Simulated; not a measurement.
**Lu2AsN: how the settings move a single-point run**

Question: which choices in the input matter for Lu2AsN? The cell is built on a prototype (ordering on rocksalt) and needn't be the phase found in nature.

Computed with an electronic-structure code (reference: DFT, r2SCAN, plane waves, PAW, unless a step's input says otherwise).

3 further runs of the same task are left out: 2 for a known fault of the program, 1 that didn't finish. Runs told in other sessions of the task aren't counted.

### Step 1. Starting point

It takes space group P4/mmm (No. 123, tetragonal). The conventional cell has a = 3.718 Å, b = 3.718 Å, c = 5.295 Å, α = 90.00°, β = 90.00°, γ = 90.00°. Around N (site symmetry 4/mmm) lie 6 Lu at 2.63 to 2.65 Å. Around Lu (site symmetry 4/mmm) lie 4 As at 2.63 Å and 2 N at 2.65 Å. As (site symmetry 4/mmm) has 6 Lu at 2.63 to 2.65 Å in its first shell of neighbours. Around Lu (site symmetry 4/mmm) lie 4 N at 2.63 Å and 2 As at 2.65 Å.

As a file:

```
CELL_PARAMETERS angstrom
3.71821 0.00000 0.00000
0.00000 3.71821 0.00000
0.00000 0.00000 5.29495
ATOMIC_POSITIONS crystal
N 0.00000 0.00000 0.00000
Lu 0.00000 0.00000 0.50000
As 0.50000 0.50000 0.50000
Lu 0.50000 0.50000 0.00000
```

### Step 2. The reference run

input.yaml

```yaml
crystal:
  lattice:
    - [3.7182125336, 0.0, 0.0]
    - [0.0, 3.7182125336, 0.0]
    - [0.0, 0.0, 5.2949465806]
  atoms:
    - { symbol: "N", position: [0.0, 0.0, 0.0] }
    - { symbol: Lu, position: [0.0, 0.0, 0.5] }
    - { symbol: As, position: [0.5, 0.5, 0.5] }
    - { symbol: Lu, position: [0.5, 0.5, 0.0] }
kpoints:
  mp_grid: { grid: [6, 6, 4] }
hamiltonian:
  xc: r2scan
scf:
  occupations: { method: fermi_dirac, width: 0.02 }
  n_extra_bands: 5
output:
  forces: true
  stress: true
  eigenvalues: true
```

Command:

```console
> dft run input.yaml --threads 4 --pin off --max-ram 3686MiB --backend cpu --events-out ev --progress --plain --runs-dir out
```

The log of the run, cut to the lines that bear on the results:

```text
Warning: RAYON_NUM_THREADS=4 ignored (pool sized by the plan → 4); use --threads N
scf.n_extra_bands = 5 over 35 filled bands (N_el = 70.0): the run solves 40 bands
[...]
Pseudopotentials: kind: paw
Pseudopotential: N, paw, valence charge 5, recommended cutoff 500 eV (meta_gga), N.paw
Pseudopotential: Lu, paw, valence charge 25, recommended cutoff 500 eV (meta_gga), Lu.paw
Pseudopotential: As, paw, valence charge 15, recommended cutoff 500 eV (meta_gga), As.paw
Functional definition: r2SCAN
[...]
Crystal: 4 atoms, lattice volume = 73.203 Å³
Basis set: ecut = 500 eV, 1875 PW (Γ), exchange–correlation on 120×120×160 points (64 copies of the dense FFT grid, shifted against one another)
Bands: 40, of which v1, the nominal top of the filled ones, is band 35 counted from 1 (34 counted from 0)
Symmetry: 16 space group operations
Space group: P4/mmm (ITA 123), of the structure as read, at distance tolerance 4.2e-5 Å
k-points: 30 of 144
[...]
SCF iter   1: F=—  HF=-34742.263024 eV  |F-HF|=—  |Δ(HF+E_count)|=         —  Δρ=9.74e-3  dr2=5.89e-2  dr2_τ=7.92e-2  ethr=1.77e-3  ⟨swp⟩=6.6  Hψ=5251  notcnv=0
[...]
SCF iter  10: F=-34742.280497 eV  HF=-34742.280497 eV  |F-HF|=7.60e-9  |Δ(HF+E_count)|=   8.60e-8  Δρ=4.65e-6  dr2=1.26e-8  dr2_τ=1.66e-9  ethr=1.43e-10  ⟨swp⟩=11.2  Hψ=8399  notcnv=0
[...]
SCF converged after 10 iterations
Free energy (F): -34742.280497 eV
[...]
E sigma→0 (E₀):  -34742.280096 eV
Entropy (-TS):   -0.000802 eV (-0.200 meV/atom)
Fermi energy:    14.417168 eV
[...]
--- Forces (eV/Å), atoms counted from 1 ---
  atom   1  N     -0.00000000    -0.00000000     0.00000000
  atom   2  Lu    -0.00000000    -0.00000000     0.00000000
  atom   3  As     0.00000000    -0.00000000     0.00000000
  atom   4  Lu     0.00000000     0.00000000     0.00000000
[...]
--- Stress (GPa, compression-positive) ---
        0.001305       0.000000       0.000000
        0.000000       0.001305       0.000000
        0.000000       0.000000      -0.003793
  P = ⅓ Tr σ = -0.0004 GPa (-0.004 kbar)
--- Band table (eV; the first three rows and the last of 30) ---
[...]
```

Wall time 8.9 s (4 threads of Arm Neoverse N1, shared host); peak memory 0.6 GiB.

### Step 3. Changed: symmetry.detect false

input.yaml, as its differences from that of step 2:

```diff
@@ -10,2 +10,3 @@
     - { symbol: Lu, position: [0.5, 0.5, 0.0] }
+  symmetry: { detect: false }
 kpoints:
```

Command:

```console
> dft run input.yaml --threads 4 --pin off --max-ram 3686MiB --backend cpu --events-out ev --progress --plain --runs-dir out
```

The log of the run, cut to the lines that bear on the results:

```text
Warning: RAYON_NUM_THREADS=4 ignored (pool sized by the plan → 4); use --threads N
scf.n_extra_bands = 5 over 35 filled bands (N_el = 70.0): the run solves 40 bands
[...]
Pseudopotentials: kind: paw
Pseudopotential: N, paw, valence charge 5, recommended cutoff 500 eV (meta_gga), N.paw
Pseudopotential: Lu, paw, valence charge 25, recommended cutoff 500 eV (meta_gga), Lu.paw
Pseudopotential: As, paw, valence charge 15, recommended cutoff 500 eV (meta_gga), As.paw
Functional definition: r2SCAN
[...]
Crystal: 4 atoms, lattice volume = 73.203 Å³
Basis set: ecut = 500 eV, 1875 PW (Γ), exchange–correlation on 120×120×160 points (64 copies of the dense FFT grid, shifted against one another)
Bands: 40, of which v1, the nominal top of the filled ones, is band 35 counted from 1 (34 counted from 0)
Symmetry: 1 space group operations
k-points: 76 of 144 (time reversal used)
[...]
SCF iter   1: F=—  HF=-34742.262850 eV  |F-HF|=—  |Δ(HF+E_count)|=         —  Δρ=9.74e-3  dr2=5.89e-2  dr2_τ=7.92e-2  ethr=1.77e-3  ⟨swp⟩=6.7  Hψ=13336  notcnv=0
[...]
SCF iter  10: F=-34742.280497 eV  HF=-34742.280497 eV  |F-HF|=8.09e-9  |Δ(HF+E_count)|=   8.72e-8  Δρ=4.55e-6  dr2=1.28e-8  dr2_τ=1.65e-9  ethr=1.43e-10  ⟨swp⟩=11.9  Hψ=21537  notcnv=0
[...]
SCF converged after 10 iterations
Free energy (F): -34742.280497 eV
[...]
E sigma→0 (E₀):  -34742.280096 eV
Entropy (-TS):   -0.000802 eV (-0.200 meV/atom)
Fermi energy:    14.417167 eV
[...]
--- Forces (eV/Å), atoms counted from 1 ---
  atom   1  N      0.00000004    -0.00000003    -0.00000004
  atom   2  Lu     0.00000015     0.00000002    -0.00000014
  atom   3  As     0.00000005    -0.00000000    -0.00000000
  atom   4  Lu     0.00000000    -0.00000005    -0.00000004
[...]
--- Stress (GPa, compression-positive) ---
        0.001309       0.000001       0.000001
        0.000001       0.001307      -0.000001
        0.000001       0.000000      -0.003795
  P = ⅓ Tr σ = -0.0004 GPa (-0.004 kbar)
--- Band table (eV; the first three rows and the last of 76) ---
[...]
```

It took 39 s on 4 threads of Arm Neoverse N1, shared host; peak memory 0.63 GiB.

Energy and cycle count are those of the reference, so the change (use of symmetry) left the result and the number of cycles as they were. Cost: 39 s against 8.9 s.

### Step 4. A further run, with the input changed

input.yaml, as its differences from that of step 2:

```diff
@@ -17,2 +17,4 @@
   n_extra_bands: 5
+  convergence: { dr2_threshold: 0.0001 }
+  max_iter: 60
 output:
```

Command:

```console
> dft run input.yaml --threads 4 --pin off --max-ram 3686MiB --backend cpu --events-out ev --progress --plain --runs-dir out
```

The log of the run, cut to the lines that bear on the results:

```text
Warning: scf.convergence.dr2_threshold = 1e-4 eV is looser than this run's default, which is 1e-7 eV or tighter. The error in the forces grows as the threshold's square root, so leave the key out unless less accurate forces are enough
Warning: output.stress: scf.convergence.dr2_threshold = 1e-4 eV is looser than the 4e-10 eV advised for a printed stress (1e-10 eV for each atom of the cell: 4). What an SCF threshold leaves in a stress goes as its square root, and in the free energy as the threshold itself, and one [...]
Warning: RAYON_NUM_THREADS=4 ignored (pool sized by the plan → 4); use --threads N
scf.n_extra_bands = 5 over 35 filled bands (N_el = 70.0): the run solves 40 bands
[...]
Pseudopotentials: kind: paw
Pseudopotential: N, paw, valence charge 5, recommended cutoff 500 eV (meta_gga), N.paw
Pseudopotential: Lu, paw, valence charge 25, recommended cutoff 500 eV (meta_gga), Lu.paw
Pseudopotential: As, paw, valence charge 15, recommended cutoff 500 eV (meta_gga), As.paw
Functional definition: r2SCAN
[...]
Crystal: 4 atoms, lattice volume = 73.203 Å³
[...]
Bands: 40, of which v1, the nominal top of the filled ones, is band 35 counted from 1 (34 counted from 0)
Symmetry: 16 space group operations
Space group: P4/mmm (ITA 123), of the structure as read, at distance tolerance 4.2e-5 Å
k-points: 30 of 144
[...]
SCF iter   1: F=—  HF=-34742.263024 eV  |F-HF|=—  |Δ(HF+E_count)|=         —  Δρ=9.74e-3  dr2=5.89e-2  dr2_τ=7.92e-2  ethr=1.77e-3  ⟨swp⟩=6.6  Hψ=5251  notcnv=0
[...]
SCF iter   7: F=-34742.280485 eV  HF=-34742.280498 eV  |F-HF|=1.28e-5  |Δ(HF+E_count)|=   3.03e-5  Δρ=1.47e-4  dr2=2.03e-5  dr2_τ=1.22e-6  ethr=5.39e-8  ⟨swp⟩=12.0  Hψ=7338  notcnv=0
[...]
SCF converged after 7 iterations
Free energy (F): -34742.280485 eV
[...]
E sigma→0 (E₀):  -34742.280084 eV
Entropy (-TS):   -0.000802 eV (-0.200 meV/atom)
Fermi energy:    14.415936 eV
[...]
--- Forces (eV/Å), atoms counted from 1 ---
  atom   1  N     -0.00000000     0.00000000     0.00000000
  atom   2  Lu    -0.00000000     0.00000000     0.00000000
  atom   3  As     0.00000000    -0.00000000     0.00000000
  atom   4  Lu     0.00000000     0.00000000     0.00000000
[...]
--- Stress (GPa, compression-positive) ---
        0.004524       0.000000       0.000000
        0.000000       0.004524       0.000000
        0.000000       0.000000       0.003686
  P = ⅓ Tr σ = 0.0042 GPa (0.042 kbar)
--- Band table (eV; the first three rows and the last of 30) ---
[...]
```

Wall time 8.3 s (4 threads of Arm Neoverse N1, shared host); peak memory 0.6 GiB.

### Step 5. Checking the result

This run ends as converged, with warnings (force scf threshold loose, published levels not confirmed, stress scf threshold loose). Its log warns: «scf.convergence.dr2_threshold = 1e-4 eV is looser than this run's default, which is 1e-7 eV or tighter. The error in the forces grows as the threshold's square root ...»

The suspect setting: scf.convergence.dr2_threshold is 0.0001. The tolerance lets an unconverged density pass as converged.

The way back: delete scf.convergence.dr2_threshold (the default then holds).

With the changed convergence setting the energy agrees within 0.5 meV/atom. Cost: 7 SCF cycles against 10.

### Step 6. Changing settings: occupations.method tetrahedron, width left out

input.yaml, as its differences from that of step 2:

```diff
@@ -15,3 +15,3 @@
 scf:
-  occupations: { method: fermi_dirac, width: 0.02 }
+  occupations: { method: tetrahedron }
   n_extra_bands: 5
```

Command:

```console
> dft run input.yaml --threads 4 --pin off --max-ram 3686MiB --backend cpu --events-out ev --progress --plain --runs-dir out
```

The log of the run, cut to the lines that bear on the results:

```text
Warning: output.forces, output.stress, relax.cell or npt_langevin: where a Kohn–Sham band that disperses or a degenerate level is filled in part under the method tetrahedron, the forces or the stress that this run publishes need not agree with its energy (scf.occupations.method in the [...]
Warning: RAYON_NUM_THREADS=4 ignored (pool sized by the plan → 4); use --threads N
scf.n_extra_bands = 5 over 35 filled bands (N_el = 70.0): the run solves 40 bands
[...]
Pseudopotentials: kind: paw
Pseudopotential: N, paw, valence charge 5, recommended cutoff 500 eV (meta_gga), N.paw
Pseudopotential: Lu, paw, valence charge 25, recommended cutoff 500 eV (meta_gga), Lu.paw
Pseudopotential: As, paw, valence charge 15, recommended cutoff 500 eV (meta_gga), As.paw
Functional definition: r2SCAN
[...]
Crystal: 4 atoms, lattice volume = 73.203 Å³
Basis set: ecut = 500 eV, 1875 PW (Γ), exchange–correlation on 120×120×160 points (64 copies of the dense FFT grid, shifted against one another)
[...]
SCF iter  11: F=-34742.275373 eV  HF=-34742.275373 eV  |F-HF|=4.80e-8  |Δ(HF+E_count)|=   9.95e-7  Δρ=4.47e-6  dr2=2.96e-8  dr2_τ=1.33e-9  ethr=1.08e-10  ⟨swp⟩=6.0  Hψ=5812  notcnv=0
[...]
SCF converged after 11 iterations
Stability not checked: this state was not tested for a lower state beside it, because cold or Methfessel-Paxton smearing, or corrected tetrahedra, fill the levels in a way that the test cannot read (fill_not_monotonic; see scf.lower_state_search)
Free energy (F): -34742.275373 eV
[...]
E sigma→0 (E₀):  -34742.275373 eV
Entropy (-TS):   -0.001492 eV (-0.373 meV/atom)
Fermi energy:    14.607689 eV
[...]
--- Forces (eV/Å), atoms counted from 1 ---
  atom   1  N     -0.00000000    -0.00000000     0.00000000
  atom   2  Lu    -0.00000000     0.00000000     0.00000000
  atom   3  As     0.00000000    -0.00000000     0.00000000
  atom   4  Lu     0.00000000     0.00000000     0.00000000
[...]
--- Stress (GPa, compression-positive) ---
        0.244761       0.000000       0.000000
        0.000000       0.244761       0.000000
        0.000000       0.000000       0.185854
  P = ⅓ Tr σ = 0.2251 GPa (2.251 kbar)
--- Band table (eV; the first three rows and the last of 30) ---
[...]
```

Wall time 10 s (4 threads of Arm Neoverse N1, shared host); peak memory 0.6 GiB.

Changing the smearing moves the energy by +1.2 meV/atom (σ→0 values). Cost: 11 SCF cycles against 10.

### Step 7. Changing settings: occupations.method methfessel_paxton, occupations.width 0.5

input.yaml, as its differences from that of step 2:

```diff
@@ -15,3 +15,3 @@
 scf:
-  occupations: { method: fermi_dirac, width: 0.02 }
+  occupations: { method: methfessel_paxton, width: 0.5 }
   n_extra_bands: 5
```

Command:

```console
> dft run input.yaml --threads 4 --pin off --max-ram 3686MiB --backend cpu --events-out ev --progress --plain --runs-dir out
```

The log of the run, cut to the lines that bear on the results:

```text
Warning: RAYON_NUM_THREADS=4 ignored (pool sized by the plan → 4); use --threads N
scf.n_extra_bands = 5 over 35 filled bands (N_el = 70.0): the run solves 40 bands
[...]
Pseudopotentials: kind: paw
Pseudopotential: N, paw, valence charge 5, recommended cutoff 500 eV (meta_gga), N.paw
Pseudopotential: Lu, paw, valence charge 25, recommended cutoff 500 eV (meta_gga), Lu.paw
Pseudopotential: As, paw, valence charge 15, recommended cutoff 500 eV (meta_gga), As.paw
Functional definition: r2SCAN
[...]
Crystal: 4 atoms, lattice volume = 73.203 Å³
Basis set: ecut = 500 eV, 1875 PW (Γ), exchange–correlation on 120×120×160 points (64 copies of the dense FFT grid, shifted against one another)
Bands: 40, of which v1, the nominal top of the filled ones, is band 35 counted from 1 (34 counted from 0)
Symmetry: 16 space group operations
[...]
Free energy (F): -34742.277885 eV
[...]
E sigma→0 (E₀):  -34742.280777 eV
Entropy (-TS):   0.011568 eV (2.892 meV/atom)
Fermi energy:    14.422146 eV
Step filling:    the computed levels leave a gap of 0.0000 eV = 0.0 smearing widths at the electron count; against every level under it full and every level over it empty, smearing changes F+E_penalty+E_count by +1.873 meV and its σ→0 estimate by -1.019 meV
[...]
--- Forces (eV/Å), atoms counted from 1 ---
  atom   1  N      0.00000000     0.00000000     0.00000000
  atom   2  Lu     0.00000000     0.00000000     0.00000000
  atom   3  As     0.00000000    -0.00000000     0.00000000
  atom   4  Lu     0.00000000     0.00000000     0.00000000
[...]
--- Stress (GPa, compression-positive) ---
        0.063852       0.000000       0.000000
        0.000000       0.063852       0.000000
        0.000000       0.000000       0.029199
  P = ⅓ Tr σ = 0.0523 GPa (0.523 kbar)
--- Band table (eV; the first three rows and the last of 30) ---
[...]
```

Run time: 8.5 s. Hardware: 4 threads of Arm Neoverse N1, shared host; peak memory 0.6 GiB.

Changing the smearing hardly moves the energy: -0.2 meV/atom.

### Step 8. Changing settings: xc lda

input.yaml, as its differences from that of step 2:

```diff
@@ -13,3 +13,3 @@
 hamiltonian:
-  xc: r2scan
+  xc: lda
 scf:
```

Command:

```console
> dft run input.yaml --threads 4 --pin off --max-ram 3686MiB --backend cpu --events-out ev --progress --plain --runs-dir out
```

The log of the run, cut to the lines that bear on the results:

```text
Warning: RAYON_NUM_THREADS=4 ignored (pool sized by the plan → 4); use --threads N
scf.n_extra_bands = 5 over 35 filled bands (N_el = 70.0): the run solves 40 bands
[...]
Pseudopotentials: kind: paw
Pseudopotential: N, paw, valence charge 5, recommended cutoff 420 eV (normal), N.paw
Pseudopotential: Lu, paw, valence charge 25, recommended cutoff 420 eV (normal), Lu.paw
Pseudopotential: As, paw, valence charge 15, recommended cutoff 420 eV (normal), As.paw
Functional definition: SPW92
[...]
Crystal: 4 atoms, lattice volume = 73.203 Å³
Basis set: ecut = 420 eV, 1449 PW (Γ)
Bands: 40, of which v1, the nominal top of the filled ones, is band 35 counted from 1 (34 counted from 0)
Symmetry: 16 space group operations
Space group: P4/mmm (ITA 123), of the structure as read, at distance tolerance 4.2e-5 Å
k-points: 30 of 144
[...]
SCF iter   1: F=—  HF=-34138.455892 eV  |F-HF|=—  |Δ(HF+E_count)|=         —  Δρ=1.18e-2  dr2=1.38e-1  ethr=1.77e-3  ⟨swp⟩=6.4  Hψ=5074  notcnv=0
[...]
SCF iter   9: F=-34138.426441 eV  HF=-34138.426441 eV  |F-HF|=3.20e-10  |Δ(HF+E_count)|=   1.41e-7  Δρ=1.02e-5  dr2=4.66e-8  ethr=1.43e-10  ⟨swp⟩=11.8  Hψ=7633  notcnv=0
[...]
SCF converged after 9 iterations
Free energy (F): -34138.426441 eV
[...]
E sigma→0 (E₀):  -34138.426035 eV
Entropy (-TS):   -0.000812 eV (-0.203 meV/atom)
Fermi energy:    14.188160 eV
[...]
--- Forces (eV/Å), atoms counted from 1 ---
  atom   1  N     -0.00000000    -0.00000000     0.00000000
  atom   2  Lu     0.00000000    -0.00000000     0.00000000
  atom   3  As     0.00000000     0.00000000     0.00000000
  atom   4  Lu     0.00000000     0.00000000     0.00000000
[...]
--- Stress (GPa, compression-positive) ---
       -6.929258       0.000000       0.000000
        0.000000      -6.929258       0.000000
        0.000000       0.000000      -6.445844
  P = ⅓ Tr σ = -6.7681 GPa (-67.681 kbar)
--- Band table (eV; the first three rows and the last of 30) ---
[...]
```

It took 3.4 s on 4 threads of Arm Neoverse N1, shared host; peak memory 0.42 GiB.

A change of functional puts the total energy on another scale; the pressure goes from 0.0 to -6.8 GPa. At this fixed cell a lower pressure means that this functional prefers a smaller volume than the reference. Cost: 9 SCF cycles against 10, 3.4 s against 8.9 s.

### Step 9. Changed: xc_grid 1

input.yaml, as its differences from that of step 2:

```diff
@@ -21 +21,3 @@
   eigenvalues: true
+basis:
+  xc_grid: 1
```

Command:

```console
> dft run input.yaml --threads 4 --pin off --max-ram 3686MiB --backend cpu --events-out ev --progress --plain --runs-dir out
```

The log of the run, cut to the lines that bear on the results:

```text
Warning: RAYON_NUM_THREADS=4 ignored (pool sized by the plan → 4); use --threads N
scf.n_extra_bands = 5 over 35 filled bands (N_el = 70.0): the run solves 40 bands
[...]
Pseudopotentials: kind: paw
Pseudopotential: N, paw, valence charge 5, recommended cutoff 500 eV (meta_gga), N.paw
Pseudopotential: Lu, paw, valence charge 25, recommended cutoff 500 eV (meta_gga), Lu.paw
Pseudopotential: As, paw, valence charge 15, recommended cutoff 500 eV (meta_gga), As.paw
Functional definition: r2SCAN
[...]
Crystal: 4 atoms, lattice volume = 73.203 Å³
Basis set: ecut = 500 eV, 1875 PW (Γ)
Bands: 40, of which v1, the nominal top of the filled ones, is band 35 counted from 1 (34 counted from 0)
Symmetry: 16 space group operations
Space group: P4/mmm (ITA 123), of the structure as read, at distance tolerance 4.2e-5 Å
k-points: 30 of 144
[...]
SCF iter   1: F=—  HF=-34742.263738 eV  |F-HF|=—  |Δ(HF+E_count)|=         —  Δρ=9.74e-3  dr2=5.88e-2  dr2_τ=7.91e-2  ethr=1.77e-3  ⟨swp⟩=6.6  Hψ=5251  notcnv=0
[...]
SCF iter  10: F=-34742.281360 eV  HF=-34742.281360 eV  |F-HF|=1.89e-8  |Δ(HF+E_count)|=   1.13e-7  Δρ=4.70e-6  dr2=1.27e-8  dr2_τ=1.69e-9  ethr=1.43e-10  ⟨swp⟩=11.3  Hψ=8471  notcnv=0
[...]
SCF converged after 10 iterations
Free energy (F): -34742.281360 eV
[...]
E sigma→0 (E₀):  -34742.280959 eV
Entropy (-TS):   -0.000802 eV (-0.200 meV/atom)
Fermi energy:    14.417421 eV
[...]
--- Forces (eV/Å), atoms counted from 1 ---
  atom   1  N     -0.00000000     0.00000000     0.00000000
  atom   2  Lu     0.00000000     0.00000000     0.00000000
  atom   3  As     0.00000000     0.00000000     0.00000000
  atom   4  Lu     0.00000000    -0.00000000     0.00000000
[...]
--- Stress (GPa, compression-positive) ---
       -0.013119       0.000000       0.000000
        0.000000      -0.013119       0.000000
        0.000000       0.000000      -0.021234
  P = ⅓ Tr σ = -0.0158 GPa (-0.158 kbar)
--- Band table (eV; the first three rows and the last of 30) ---
[...]
```

It took 8.2 s on 4 threads of Arm Neoverse N1, shared host; peak memory 0.48 GiB.

Changing the numerical grids leaves the energy as it was (-0.2 meV/atom).

### Step 10. All runs together

```csv
run,ending,energy change,pressure (GPa),gap (eV),force (eV/Å),cycles,time
reference,converged,0,0.0,0.00,0.00,10,8.9 s
1: symmetry.detect false,converged,0.0 meV/atom,0.0,0.00,0.00,10,39 s
2: dr2_threshold 0.0001,converged,0.0 meV/atom,0.0,0.00,0.00,7,8.3 s
"3: occupations.method tetrahedron, width left out",converged,+1.2 meV/atom (σ→0),0.2,0.00,0.00,11,10 s
"4: occupations.method methfessel_paxton, occupations.width 0.5",converged,-0.2 meV/atom (σ→0),0.1,0.00,0.00,10,8.5 s
5: xc lda,converged,not comparable,-6.8,0.00,0.00,9,3.4 s
6: xc_grid 1,converged,-0.2 meV/atom,0.0,0.00,0.00,10,8.2 s
```

Residual by cycle in the longest SCF loop of each run; runs are numbered as in the table. The quantity is the density residual dr2, in eV.

```csv
cycle,reference,run 1,run 2,run 3,run 4,run 5,run 6
1,0.0589,0.0589,0.0589,0.0682,0.0632,0.138,0.0588
2,0.041,0.041,0.041,0.0436,0.0421,0.0206,0.041
3,0.0121,0.0121,0.0121,0.0169,0.0158,0.00183,0.0121
4,0.001,0.00101,0.001,0.00122,0.00106,3.5e-4,0.001
5,1.2e-4,1.2e-4,1.2e-4,2.3e-4,2.2e-4,4.9e-5,1.2e-4
6,3.8e-5,3.8e-5,3.8e-5,6.6e-5,5.7e-5,1.1e-5,3.8e-5
7,2.1e-5,2.1e-5,2.0e-5,1.6e-5,1.4e-5,3.4e-6,2.1e-5
8,7.4e-7,7.4e-7,-,2.3e-6,1.6e-6,4.3e-7,7.6e-7
9,6.3e-7,6.4e-7,-,5.1e-7,3.0e-7,4.7e-8,6.5e-7
10,1.3e-8,1.3e-8,-,7.6e-8,4.6e-8,-,1.3e-8
11,-,-,-,3.0e-8,-,-,-
```

Of the variants the dearest is «symmetry.detect false» (39 s), the cheapest «xc lda» (3.4 s), on a shared host.
